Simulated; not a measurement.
# TeAs2: what a guessed cell relaxes into, part 2 of 3

Where does this trial cell of TeAs2 go when cell and atoms are let free?

DFT PBE, scalar-relativistic, plane waves, PAW. Earlier steps stand in the parts before.

**4. Another rough relaxation**

The end of the coarse run is made exact in the group found at a tolerance of 0.06 Å and reduced to its primitive cell.

input.yaml

```yaml
crystal:
  lattice:
    - [5.5835662126, 0.0, 0.0]
    - [0.0, 5.5835662126, 0.0]
    - [0.0, 0.0, 2.9517341798]
  atoms:
    - { symbol: Te, position: [0.5, 0.5, 0.0] }
    - { symbol: As, position: [0.0, 0.5, 0.0] }
    - { symbol: As, position: [0.5, 0.0, 0.0] }
basis:
  ecutwfc: 420
kpoints:
  mp_grid: { grid: [4, 4, 6] }
hamiltonian:
  xc: pbe
scf:
  occupations: { method: gaussian, width: 0.1 }
  lower_state_search: "off"
output:
  forces: true
  stress: true
  eigenvalues: true
relax:
  adjacent_minimum: "off"
  f_tol: 0.04
  max_steps: 70
  cell: { stress_tol: 0.4 }
```

On the command line:

```sh
> dft run input.yaml --threads 1 --pin off --max-ram 2560MiB --backend cpu --events-out ev --progress --plain --runs-dir out
```

The program printed:

```text
Warning: RAYON_NUM_THREADS=1 ignored (pool sized by the plan → 1); use --threads N
Engine: dft, x86_64-unknown-linux-gnu
Pseudopotentials: kind: paw
Pseudopotential: Te, paw, valence charge 16, recommended cutoff 420 eV (normal), Te.paw
Pseudopotential: As, paw, valence charge 15, recommended cutoff 420 eV (normal), As.paw
Functional definition: PBE
  parameter kappa = 0.804
  parameter beta = 0.06672455060314922
  exchange = pbe_x(kappa = kappa, mu = beta*pi^2/3)
  correlation = pbe_c(beta = beta)
Crystal: 3 atoms, lattice volume = 92.024 Å³
Basis set: ecut = 420 eV, 1797 PW (Γ), exchange–correlation on 80×80×40 points (8 copies of the dense FFT grid, shifted against one another)
Bands: 28, of which v1, the nominal top of the filled ones, is band 23 counted from 1 (22 counted from 0)
Symmetry: 16 space group operations
Space group: P4/mmm (ITA 123), of the structure as read, at distance tolerance 4.5e-5 Å
k-points: 24 of 96
Non-local potential: Te, projectors of the file, l = 0: 2, l = 1: 2, l = 2: 2, l = 3: 2
Non-local potential: As, projectors of the file, l = 0: 2, l = 1: 2, l = 2: 3, l = 3: 1
PAW form: soft (Blöchl's): semilocal exchange-correlation on the pseudo side does not see the compensation charge
PAW one-centre angular grid: Te, 590 points (default); XC on 64 Gauss nodes
PAW one-centre angular grid: As, 590 points (default); XC on 64 Gauss nodes
Initial density: superposition of atomic densities (neutral atoms: chi_scale 0, normalization atom), corrected by the library's trained network
Initial wavefunctions: pseudopotential atomic-orbital guess
Functional: x = pbe(κ = 0.804, μ = 0.2195149727645171), c = pbe(β = 0.06672455060314922)
SCF iter   1: F=—  HF=-16690.300925 eV  |F-HF|=—  |Δ(HF+E_count)|=         —  Δρ=1.97e-3  dr2=3.77e-3  ethr=1.77e-3  ⟨swp⟩=6.5  Hψ=2959  notcnv=0
preconditioner: auto → LDOS  [metal: Δε(μ)=0.014 eV  Ē_g=8.721 eV  σ=0.100 eV  W_gap=0.08  n_scr=22 (ndim 8)  ℏωp=15.5 eV  f_vac=0.138  D(μ)=2.68/eV (n_scr^D=14)  β→1.0]
SCF iter   2: F=—  HF=-16690.301708 eV  |F-HF|=—  |Δ(HF+E_count)|=   7.84e-4  Δρ=6.36e-4  dr2=5.11e-4  ethr=8.19e-6  ⟨swp⟩=2.0  Hψ=1464  notcnv=0  defer=6
SCF iter   3: F=—  HF=-16690.301672 eV  |F-HF|=—  |Δ(HF+E_count)|=   3.61e-5  Δρ=2.16e-4  dr2=4.10e-5  ethr=1.11e-6  ⟨swp⟩=2.0  Hψ=1213  notcnv=0  defer=6
SCF iter   4: F=—  HF=-16690.301639 eV  |F-HF|=—  |Δ(HF+E_count)|=   3.33e-5  Δρ=1.21e-4  dr2=1.58e-5  ethr=8.91e-8  ⟨swp⟩=2.0  Hψ=1092  notcnv=0  defer=6
SCF iter   5: F=—  HF=-16690.301642 eV  |F-HF|=—  |Δ(HF+E_count)|=   2.84e-6  Δρ=4.56e-5  dr2=2.57e-6  ethr=3.43e-8  ⟨swp⟩=2.0  Hψ=1206  notcnv=0  defer=6
SCF iter   6: F=—  HF=-16690.301642 eV  |F-HF|=—  |Δ(HF+E_count)|=   6.31e-7  Δρ=1.64e-5  dr2=3.34e-7  ethr=5.59e-9  ⟨swp⟩=2.0  Hψ=896  notcnv=0  defer=6
SCF iter   7: F=-16690.301642 eV  HF=-16690.301642 eV  |F-HF|=8.29e-10  |Δ(HF+E_count)|=   1.32e-8  Δρ=2.12e-6  dr2=4.16e-9  ethr=2.17e-10  ⟨swp⟩=7.6  Hψ=2942  notcnv=0
SCF 1 converged in 7 iterations: F = -16690.301642 eV  dr2 = 4.16e-9
relax step   1: F+E_penalty+E_count = -16690.30164223 eV  Δ(F+E_penalty+E_count) = +0.000e0 eV  max|allowed force component| = 1.104e-29 eV/Å  Δτ_max = 0.0000 Å  P = +0.231 GPa  Ω = 92.024 Å³  (7 SCF iters, dr2 threshold 1.00e-7 eV, accepted)
Crystal: 3 atoms, lattice volume = 91.927 Å³
Basis set: ecut = 420 eV, 1821 PW (Γ), exchange–correlation on 80×80×40 points (8 copies of the dense FFT grid, shifted against one another)
Initial density: handed on by an earlier stage of this run
Initial wavefunctions: those handed on with the density
iter 1 solved again at ethr=4.18e-4 eV; its pass at ethr=3.10e-3 eV (dr2=1.92e-1 eV) is discarded
SCF iter   1: F=—  HF=-16690.603765 eV  |F-HF|=—  |Δ(HF+E_count)|=         —  Δρ=7.47e-3  dr2=1.92e-1  ethr=4.18e-4  ⟨swp⟩=1.0  Hψ=4041  notcnv=0
preconditioner: auto → LDOS  [metal: Δε(μ)=0.115 eV  Ē_g=8.847 eV  σ=0.100 eV  W_gap=0.49  n_scr=14 (ndim 8)  ℏωp=15.5 eV  f_vac=0.146  D(μ)=1.30/eV (n_scr^D=8)  β→1.0]
SCF iter   2: F=—  HF=-16690.661159 eV  |F-HF|=—  |Δ(HF+E_count)|=   5.74e-2  Δρ=1.39e-2  dr2=7.69e-1  ethr=4.17e-4  ⟨swp⟩=3.2  Hψ=1184  notcnv=0  defer=3  recentre
SCF iter   3: F=—  HF=-16690.554562 eV  |F-HF|=—  |Δ(HF+E_count)|=   1.07e-1  Δρ=3.40e-3  dr2=4.08e-2  ethr=4.17e-4  ⟨swp⟩=3.2  Hψ=1168  notcnv=0  defer=14
SCF iter   4: F=—  HF=-16690.545363 eV  |F-HF|=—  |Δ(HF+E_count)|=   9.20e-3  Δρ=1.02e-3  dr2=3.26e-3  ethr=8.87e-5  ⟨swp⟩=2.1  Hψ=881  notcnv=0  defer=13
SCF iter   5: F=—  HF=-16690.544783 eV  |F-HF|=—  |Δ(HF+E_count)|=   5.81e-4  Δρ=3.24e-4  dr2=3.16e-4  ethr=7.09e-6  ⟨swp⟩=1.8  Hψ=965  notcnv=0  defer=12
SCF iter   6: F=—  HF=-16690.544739 eV  |F-HF|=—  |Δ(HF+E_count)|=   4.37e-5  Δρ=9.99e-5  dr2=2.23e-5  ethr=6.87e-7  ⟨swp⟩=2.1  Hψ=915  notcnv=0  defer=12
SCF iter   7: F=—  HF=-16690.544744 eV  |F-HF|=—  |Δ(HF+E_count)|=   4.78e-6  Δρ=2.40e-5  dr2=5.43e-7  ethr=4.84e-8  ⟨swp⟩=2.4  Hψ=1073  notcnv=0  defer=11
SCF iter   8: F=-16690.544744 eV  HF=-16690.544744 eV  |F-HF|=2.62e-8  |Δ(HF+E_count)|=   4.20e-8  Δρ=5.68e-6  dr2=2.52e-8  ethr=6.52e-10  ⟨swp⟩=8.2  Hψ=3181  notcnv=0
SCF 2 converged in 8 iterations: F = -16690.544744 eV  dr2 = 2.52e-8
relax step   2: F+E_penalty+E_count = -16690.54474368 eV  Δ(F+E_penalty+E_count) = -2.431e-1 eV  max|allowed force component| = 1.354e-29 eV/Å  Δτ_max = 0.0000 Å  P = +0.365 GPa  Ω = 91.927 Å³  energy of the carried Pulay correction = -1.524e-5 eV  (8 SCF iters, dr2 threshold 3.00e-7 eV, accepted)
Crystal: 3 atoms, lattice volume = 91.912 Å³
iter 1 solved again at ethr=1.88e-5 eV; its pass at ethr=3.10e-3 eV (dr2=8.67e-3 eV) is discarded
SCF iter   1: F=—  HF=-16690.566003 eV  |F-HF|=—  |Δ(HF+E_count)|=         —  Δρ=2.54e-3  dr2=9.02e-3  ethr=1.88e-5  ⟨swp⟩=2.0  Hψ=4504  notcnv=0
preconditioner: auto → LDOS  [insulator: Δε(μ)=0.112 eV  Ē_g=9.072 eV  σ=0.100 eV  W_gap=0.56  n_scr=22 (ndim 8)  ℏωp=15.5 eV  f_vac=0.159  D(μ)=1.76/eV (n_scr^D=8)  ε∞_Penn≈3.9  β→1.0]
SCF iter   2: F=—  HF=-16690.563045 eV  |F-HF|=—  |Δ(HF+E_count)|=   2.96e-3  Δρ=6.85e-4  dr2=3.73e-4  ethr=1.88e-5  ⟨swp⟩=2.0  Hψ=864  notcnv=0
SCF iter   3: F=—  HF=-16690.563076 eV  |F-HF|=—  |Δ(HF+E_count)|=   3.10e-5  Δρ=1.24e-4  dr2=2.10e-5  ethr=8.11e-7  ⟨swp⟩=2.0  Hψ=1110  notcnv=0
SCF iter   4: F=—  HF=-16690.563040 eV  |F-HF|=—  |Δ(HF+E_count)|=   3.62e-5  Δρ=4.89e-5  dr2=3.57e-6  ethr=4.56e-8  ⟨swp⟩=2.8  Hψ=1362  notcnv=0
SCF iter   5: F=-16690.563040 eV  HF=-16690.563040 eV  |F-HF|=7.34e-8  |Δ(HF+E_count)|=   2.04e-7  Δρ=1.42e-5  dr2=2.10e-7  ethr=6.52e-10  ⟨swp⟩=5.5  Hψ=4017  notcnv=0
SCF 3 converged in 5 iterations: F = -16690.563040 eV  dr2 = 2.10e-7
relax step   3: F+E_penalty+E_count = -16690.56304007 eV  Δ(F+E_penalty+E_count) = -1.830e-2 eV  max|allowed force component| = 1.604e-29 eV/Å  Δτ_max = 0.0000 Å  P = +2.699 GPa  Ω = 91.912 Å³  energy of the carried Pulay correction = -4.100e-5 eV  (5 SCF iters, dr2 threshold 3.00e-7 eV, accepted)
Crystal: 3 atoms, lattice volume = 102.516 Å³
Basis set: ecut = 420 eV, 1997 PW (Γ), exchange–correlation on 80×80×40 points (8 copies of the dense FFT grid, shifted against one another)
iter 1 solved again at ethr=8.38e-5 eV; its pass at ethr=3.10e-3 eV (dr2=3.85e-2 eV) is discarded
SCF iter   1: F=—  HF=-16690.570117 eV  |F-HF|=—  |Δ(HF+E_count)|=         —  Δρ=3.71e-3  dr2=3.95e-2  ethr=8.38e-5  ⟨swp⟩=2.0  Hψ=4318  notcnv=0
preconditioner: auto → LDOS  [insulator: Δε(μ)=0.160 eV  Ē_g=8.496 eV  σ=0.100 eV  W_gap=0.57  n_scr=22 (ndim 8)  ℏωp=14.7 eV  f_vac=0.182  D(μ)=1.97/eV (n_scr^D=8)  ε∞_Penn≈4.0  β→1.0]
SCF iter   2: F=—  HF=-16690.560916 eV  |F-HF|=—  |Δ(HF+E_count)|=   9.20e-3  Δρ=1.61e-3  dr2=5.09e-3  ethr=8.38e-5  ⟨swp⟩=2.2  Hψ=947  notcnv=0
SCF iter   3: F=—  HF=-16690.560366 eV  |F-HF|=—  |Δ(HF+E_count)|=   5.50e-4  Δρ=3.49e-4  dr2=2.34e-4  ethr=1.11e-5  ⟨swp⟩=2.0  Hψ=1126  notcnv=0
SCF iter   4: F=—  HF=-16690.560320 eV  |F-HF|=—  |Δ(HF+E_count)|=   4.64e-5  Δρ=1.27e-4  dr2=1.44e-5  ethr=5.09e-7  ⟨swp⟩=2.0  Hψ=1114  notcnv=0
SCF iter   5: F=—  HF=-16690.560315 eV  |F-HF|=—  |Δ(HF+E_count)|=   4.62e-6  Δρ=3.53e-5  dr2=1.66e-6  ethr=3.14e-8  ⟨swp⟩=2.0  Hψ=1107  notcnv=0
SCF iter   6: F=-16690.560316 eV  HF=-16690.560316 eV  |F-HF|=5.73e-8  |Δ(HF+E_count)|=   9.99e-7  Δρ=7.17e-6  dr2=4.55e-8  ethr=6.52e-10  ⟨swp⟩=7.8  Hψ=3471  notcnv=0
the search or the solves at the SCF's close seem to have found levels that the self-consistency loop had missed (the run counts 2). By its estimate they hold under 1e-12 electrons; where the run keeps them, the occupations were computed again with them
SCF 4 converged in 6 iterations: F = -16690.560316 eV  dr2 = 4.55e-8
relax step   4: F+E_penalty+E_count = -16690.56031611 eV  Δ(F+E_penalty+E_count) = +2.724e-3 eV  max|allowed force component| = 1.578e-29 eV/Å  Δτ_max = 0.0000 Å  P = -2.812 GPa  Ω = 102.516 Å³  energy of the carried Pulay correction = -1.325e-3 eV  (6 SCF iters, dr2 threshold 3.00e-7 eV, rejected (line search))
Crystal: 3 atoms, lattice volume = 94.477 Å³
Basis set: ecut = 420 eV, 1853 PW (Γ), exchange–correlation on 80×80×40 points (8 copies of the dense FFT grid, shifted against one another)
iter 1 solved again at ethr=4.48e-5 eV; its pass at ethr=3.10e-3 eV (dr2=2.06e-2 eV) is discarded
SCF iter   1: F=—  HF=-16690.633665 eV  |F-HF|=—  |Δ(HF+E_count)|=         —  Δρ=2.64e-3  dr2=2.05e-2  ethr=4.48e-5  ⟨swp⟩=2.0  Hψ=4002  notcnv=0
preconditioner: auto → LDOS  [metal: Δε(μ)=0.061 eV  Ē_g=8.859 eV  σ=0.100 eV  W_gap=0.32  n_scr=22 (ndim 8)  ℏωp=15.3 eV  f_vac=0.161  D(μ)=1.62/eV (n_scr^D=8)  β→1.0]
SCF iter   2: F=—  HF=-16690.628948 eV  |F-HF|=—  |Δ(HF+E_count)|=   4.72e-3  Δρ=9.27e-4  dr2=2.10e-3  ethr=4.47e-5  ⟨swp⟩=2.1  Hψ=907  notcnv=0
SCF iter   3: F=—  HF=-16690.628598 eV  |F-HF|=—  |Δ(HF+E_count)|=   3.50e-4  Δρ=1.93e-4  dr2=6.23e-5  ethr=4.57e-6  ⟨swp⟩=2.0  Hψ=1118  notcnv=0
SCF iter   4: F=—  HF=-16690.628585 eV  |F-HF|=—  |Δ(HF+E_count)|=   1.31e-5  Δρ=7.39e-5  dr2=3.85e-6  ethr=1.35e-7  ⟨swp⟩=2.0  Hψ=1106  notcnv=0
SCF iter   5: F=—  HF=-16690.628579 eV  |F-HF|=—  |Δ(HF+E_count)|=   6.23e-6  Δρ=1.77e-5  dr2=3.27e-7  ethr=8.37e-9  ⟨swp⟩=2.0  Hψ=1119  notcnv=0
SCF iter   6: F=—  HF=-16690.628579 eV  |F-HF|=—  |Δ(HF+E_count)|=   2.57e-7  Δρ=3.66e-6  dr2=1.12e-8  ethr=7.11e-10  ⟨swp⟩=2.0  Hψ=1185  notcnv=0
SCF iter   7: F=-16690.628579 eV  HF=-16690.628579 eV  |F-HF|=4.73e-10  |Δ(HF+E_count)|=   1.38e-8  Δρ=7.05e-7  dr2=3.96e-10  ethr=4.17e-12  ⟨swp⟩=6.6  Hψ=3195  notcnv=0
SCF 5 converged in 7 iterations: F = -16690.628579 eV  dr2 = 3.96e-10
relax step   5: F+E_penalty+E_count = -16690.62857943 eV  Δ(F+E_penalty+E_count) = -6.554e-2 eV  max|allowed force component| = 2.104e-30 eV/Å  Δτ_max = 0.0000 Å  P = +0.345 GPa  Ω = 94.477 Å³  energy of the carried Pulay correction = -3.584e-4 eV  (7 SCF iters, accepted)
Crystal: 3 atoms, lattice volume = 94.844 Å³
iter 1 solved again at ethr=1.29e-7 eV; its pass at ethr=3.10e-3 eV (dr2=5.92e-5 eV) is discarded
SCF iter   1: F=—  HF=-16690.630132 eV  |F-HF|=—  |Δ(HF+E_count)|=         —  Δρ=2.12e-4  dr2=6.68e-5  ethr=1.29e-7  ⟨swp⟩=3.0  Hψ=4017  notcnv=0
preconditioner: auto → LDOS  [metal: Δε(μ)=0.117 eV  Ē_g=8.834 eV  σ=0.100 eV  W_gap=0.46  n_scr=22 (ndim 8)  ℏωp=15.3 eV  f_vac=0.161  D(μ)=1.77/eV (n_scr^D=8)  β→1.0]
SCF iter   2: F=—  HF=-16690.630110 eV  |F-HF|=—  |Δ(HF+E_count)|=   2.20e-5  Δρ=6.54e-5  dr2=3.33e-6  ethr=1.29e-7  ⟨swp⟩=3.0  Hψ=1251  notcnv=0
SCF iter   3: F=—  HF=-16690.630110 eV  |F-HF|=—  |Δ(HF+E_count)|=   3.07e-8  Δρ=1.40e-5  dr2=2.96e-7  ethr=6.52e-10  ⟨swp⟩=8.0  Hψ=3694  notcnv=0
SCF iter   4: F=-16690.630109 eV  HF=-16690.630109 eV  |F-HF|=2.00e-8  |Δ(HF+E_count)|=   1.61e-7  Δρ=5.57e-6  dr2=2.98e-8  ethr=6.43e-10  ⟨swp⟩=6.0  Hψ=3140  notcnv=0
SCF 6 converged in 4 iterations: F = -16690.630109 eV  dr2 = 2.98e-8
relax step   6: F+E_penalty+E_count = -16690.63010945 eV  Δ(F+E_penalty+E_count) = -1.530e-3 eV  max|allowed force component| = 2.892e-30 eV/Å  Δτ_max = 0.0000 Å  P = +0.018 GPa  Ω = 94.844 Å³  energy of the carried Pulay correction = -4.027e-4 eV  (4 SCF iters, dr2 threshold 3.00e-7 eV, accepted)
Initial wavefunctions: pseudopotential atomic-orbital guess (no wavefunctions were taken with the density)
iter 1 solved again at ethr=1.68e-7 eV; its pass at ethr=3.10e-3 eV (dr2=7.73e-5 eV) is discarded
SCF iter   1: F=—  HF=-16690.629390 eV  |F-HF|=—  |Δ(HF+E_count)|=         —  Δρ=2.16e-4  dr2=1.43e-6  ethr=1.68e-7  ⟨swp⟩=3.2  Hψ=4574  notcnv=0
preconditioner: auto → LDOS  [metal: Δε(μ)=0.116 eV  Ē_g=8.835 eV  σ=0.100 eV  W_gap=0.46  n_scr=22 (ndim 8)  ℏωp=15.3 eV  f_vac=0.161  D(μ)=1.77/eV (n_scr^D=8)  β→1.0]
SCF iter   2: F=—  HF=-16690.630625 eV  |F-HF|=—  |Δ(HF+E_count)|=   1.23e-3  Δρ=9.83e-6  dr2=1.20e-7  ethr=3.10e-9  ⟨swp⟩=2.4  Hψ=1239  notcnv=0
SCF iter   3: F=—  HF=-16690.630625 eV  |F-HF|=—  |Δ(HF+E_count)|=   4.88e-8  Δρ=3.20e-6  dr2=1.34e-8  ethr=2.61e-10  ⟨swp⟩=2.0  Hψ=1227  notcnv=0
SCF iter   4: F=-16690.630625 eV  HF=-16690.630625 eV  |F-HF|=1.12e-9  |Δ(HF+E_count)|=   2.70e-8  Δρ=1.17e-6  dr2=1.88e-9  ethr=4.17e-12  ⟨swp⟩=6.6  Hψ=3009  notcnv=0
SCF 7 converged in 4 iterations: F = -16690.630625 eV  dr2 = 1.88e-9
relax step   7: F+E_penalty+E_count = -16690.63062492 eV  Δ(F+E_penalty+E_count) = -5.155e-4 eV  max|allowed force component| = 7.889e-31 eV/Å  Δτ_max = 0.0000 Å  P = +0.025 GPa  Ω = 94.844 Å³  stress off target by 9.17e-2 GPa  SCF on the basis re-selected at this cell (its energy is not comparable with the rows above)  (4 SCF iters)
basis re-selected at this cell: Δ(F+E_penalty+E_count) = -5.155e-4 eV, ΔP = +0.007 GPa vs the last step (what re-selecting the basis moved, of the pressure what is left beyond the Pulay correction that the steps carried, after the strain that the cell walked since its last selection, with what the two solves' SCF thresholds leave and, on support functions, any second-order correction that the steps lacked; it is no measure of the basis error at this ecutwfc). This SCF's stress stands 9.17e-2 GPa from its target on what of the cell is left free (relax.cell.stress_tol is 4.00e-1 GPa) and its largest allowed force component is 7.89e-31 eV/Å (relax.f_tol is 4.00e-2 eV/Å): within both
SCF converged after 4 iterations
Free energy (F): -16690.630625 eV
Harris-Foulkes:  -16690.630625 eV  (|F-HF|=1.12e-9)
Internal energy: -16690.621776 eV  (E = F + TS)
E sigma→0 (E₀):  -16690.626201 eV
Entropy (-TS):   -0.008849 eV (-2.950 meV/atom)
Fermi energy:    6.873308 eV
--- Per-component energies (eV) ---
  E_band       = -871.640223
  E_kinetic    = 382.347443
  E_local      = -5907.390911  (includes V_loc(G=0)·N_el)
  E_nonlocal   = -1652.610475
  E_hartree    = 3238.992357
  E_xc         = -280.835029
  E_vxc        = -259.865778  (∫ρ·V_xc dr)
  E_paw        = -8330.365774  (= ΣΔE_a)
  E_vpaw       = 87.895340  (= ΣTr[D̂ρ^β])
  E_aug_tail   = -0.000181  (compensation charges beyond the density's cutoff)
  E_ewald      = -4140.759206
  E_smearing   = -0.008849  (= −TS)
  E_closure    = 0.000000  (closes the sum)
  Σ components = -16690.630625   (vs F -16690.630625, Δ=0.00e0)
--- Forces (eV/Å), atoms counted from 1 ---
  atom   1  Te     0.00000000     0.00000000     0.00000000
  atom   2  As     0.00000000     0.00000000     0.00000000
  atom   3  As     0.00000000     0.00000000     0.00000000
  max |Σ_I F_I| component: 2.37e-30 eV/Å
--- Stress (GPa, compression-positive) ---
       -0.008071      -0.000000       0.000000
       -0.000000      -0.008071       0.000000
        0.000000       0.000000       0.091652
  P = ⅓ Tr σ = 0.0252 GPa (0.252 kbar)
--- Band table (eV; the first three rows and the last of 24) ---
  k-point 0: bands = ["-31.4318", "-31.1723", "-31.1723", "-31.0929", "-31.0881", "-28.9078", "-28.9065", "-28.8581", "-28.8581", "-28.8410", "-28.8401", "-28.7930", "-28.7926", "-28.7571", "-28.7571", "-7.6571", "-4.4258", "-3.6918", "0.7192", "0.7192", "5.5505", "5.5505", "9.7978", "9.7978", "10.3977", "10.8020", "11.6086", "13.3205"]
  k-point 1: bands = ["-31.3561", "-31.1953", "-31.1953", "-31.0907", "-31.0859", "-28.8971", "-28.8957", "-28.8644", "-28.8644", "-28.8404", "-28.8395", "-28.7829", "-28.7825", "-28.7633", "-28.7633", "-7.1199", "-3.9357", "-3.1842", "1.2186", "1.2186", "6.0153", "6.0153", "7.4529", "9.7845", "10.2829", "10.2829", "10.5730", "10.9058"]
  k-point 2: bands = ["-31.2409", "-31.2409", "-31.2033", "-31.0862", "-31.0816", "-28.8805", "-28.8791", "-28.8769", "-28.8769", "-28.8392", "-28.8383", "-28.7757", "-28.7757", "-28.7576", "-28.7573", "-5.5647", "-2.5644", "-1.7238", "2.5266", "2.5266", "2.5472", "5.3960", "5.9463", "7.2333", "7.2333", "11.4472", "11.4472", "11.9822"]
  k-point 23: bands = ["-31.2636", "-31.2636", "-31.1259", "-31.0831", "-31.0793", "-28.8834", "-28.8832", "-28.8744", "-28.8744", "-28.8382", "-28.8382", "-28.7819", "-28.7817", "-28.7427", "-28.7427", "-3.2985", "-1.8253", "-1.8253", "-0.0401", "2.7776", "2.7776", "6.8788", "6.9546", "6.9546", "7.3106", "8.4688", "8.8603", "11.7137"]
--- Relaxed structure (6 steps of the walk, 5 accepted, 1 SCFs on fresh bases) ---
  F+E_penalty+E_count = -16690.63062492 eV   max|allowed force component| = 7.889e-31 eV/Å   (the final SCF, on the basis selected at the relaxed cell)
  cell:  # Å, volume = 94.8445 Å³
    - [5.880083976920044, 1.9724886975263574e-33, 0.0]
    - [1.9724886975263574e-33, 5.880083976920044, 0.0]
    - [0.0, 0.0, 2.7431208030071157]
  atoms:
    - { symbol: Te, position: [0.5, 0.5, 0.0] }
    - { symbol: As, position: [1.3922886695415784e-36, 0.5, 0.0] }
    - { symbol: As, position: [0.5, 1.796501509085913e-36, 0.0] }
```

It took 23 s on 1 thread of AMD EPYC 7R43 (Zen 3), shared host; peak memory 0.45 GiB.

Relaxation path:

| step | E - E(step 1) (eV/cell) | largest force component (eV/Å) | pressure (GPa) | volume (Å³) |
| --- | --- | --- | --- | --- |
| 1 | 0.0000 | 0.0000 | 0.23 | 92.02 |
| 2 | -0.2431 | 0.0000 | 0.37 | 91.93 |
| 3 | -0.2614 | 0.0000 | 2.70 | 91.91 |
| 4 | -0.2587 | 0.0000 | -2.81 | 102.52 |
| 5 | -0.3269 | 0.0000 | 0.35 | 94.48 |
| 6 | -0.3285 | 0.0000 | 0.02 | 94.84 |
| 7 | -0.3290 | 0.0000 | 0.03 | 94.84 |

Step 1 is the start. Step 7 repeats the geometry before it on a plane-wave basis chosen anew for that cell, so its energy need not be comparable with the rows above. Step 4 was tried and not accepted.

|  | before | after | change |
| --- | --- | --- | --- |
| a (Å) | 5.584 | 5.880 | +5.3 % |
| b (Å) | 5.584 | 5.880 | +5.3 % |
| c (Å) | 2.952 | 2.743 | -7.1 % |
| volume (Å³/atom) | 30.67 | 31.61 | +3.1 % |
| shortest distance (Å) | 2.792 | 2.743 | -1.7 % |
| space group (0.01 Å) | P4/mmm | P4/mmm | same |

Forces and stress were held to the start's 16 operations: a distortion of lower symmetry was not tested.

[end of part 2 of 3]
